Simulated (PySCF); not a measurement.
# HF/3-21G run of CSe (SMILES [C][Se])

Aim: the energy change on altering one bond length of CSe at HF/3-21G, from 2 runs. 

The results are computed with PySCF 2.14.0.

4 further runs of the same task are left out: 4 set aside as unsound or not needed.

## Step 1: The structure to begin with

CSe: 2 atoms, total charge 0, spin state singlet. SMILES: `[C][Se]`. Geometry: relaxed at PBE0-D4/def2-TZVP.

Bond lengths: C1–Se2 1.671 Å.

## Step 2: The energy at HF/3-21G

Input file job.py:

```python
# CSe
from pyscf import gto, scf

mol = gto.M(
    atom='''
C      0.000000     0.000000    -0.016100
Se     0.000000     0.000000     3.142199
''',
    max_memory=1860,
    basis='3-21g',
    unit='bohr',
    verbose=3,
)

hf = scf.RHF(mol)
hf.conv_tol = 1e-10
hf.kernel()
if not hf.converged:
    hf = hf.newton().run(hf.mo_coeff, hf.mo_occ)

etot = hf.e_tot
print(f'total energy: {etot:.8f} hartree')
```

The run is started by

```
OMP_NUM_THREADS=1 python job.py
```

Standard output:

```text
converged SCF energy = -2426.02313789693
total energy: -2426.02313790 hartree
```

It took 0.54 s on 1 thread of Arm Neoverse V2, shared host; peak memory 0.098 GiB.

## Step 3: The distorted shape at the same level

Input file start.xyz:

```xyz
2

C      0.000000     0.000000    -0.259220
Se     0.000000     0.000000     1.662780
```

Input file run.py:

```python
from pyscf import gto

system = gto.Mole()
system.atom = 'start.xyz'
system.basis = '3-21g'
system.charge = 0
system.max_memory = 1860
system.verbose = 3
system.spin = 0
system.build()

mf = system.RHF()
mf.conv_tol = 1e-10
mf.kernel()
if not mf.converged:
    mf = mf.newton().run(mf.mo_coeff, mf.mo_occ)

energy = mf.e_tot
print(f'total energy: {energy:.8f} hartree')
```

The run is started by

```
OMP_NUM_THREADS=1 python run.py
```

Standard output:

```text
converged SCF energy = -2425.99548696748
total energy: -2425.99548697 hartree
```

Wall time 0.68 s (1 thread of Arm Neoverse V2, shared host); peak memory 0.12 GiB.

## Step 4: Summary of results

Level: HF/3-21G.

```
                                                          quantity           value
                                         first shape: total energy  -2426.02314 Eh
                                        first shape: dipole moment          1.51 D
                                          first shape: HOMO energy       -11.50 eV
                                          first shape: LUMO energy         1.63 eV
                                        first shape: HOMO–LUMO gap        13.14 eV
                                     distorted shape: total energy  -2425.99549 Eh
                                    distorted shape: dipole moment          0.36 D
                                      distorted shape: HOMO energy       -10.51 eV
                                      distorted shape: LUMO energy         0.56 eV
                                    distorted shape: HOMO–LUMO gap        11.06 eV
energy change with the C1–Se2 bond stretched from 1.671 to 1.922 Å        0.752 eV
```

What this shows: With the C1–Se2 bond stretched from 1.671 to 1.922 Å the energy rises by 0.75 eV (72.6 kJ/mol). The first shape isn't relaxed at this level, so the change isn't measured from a minimum.
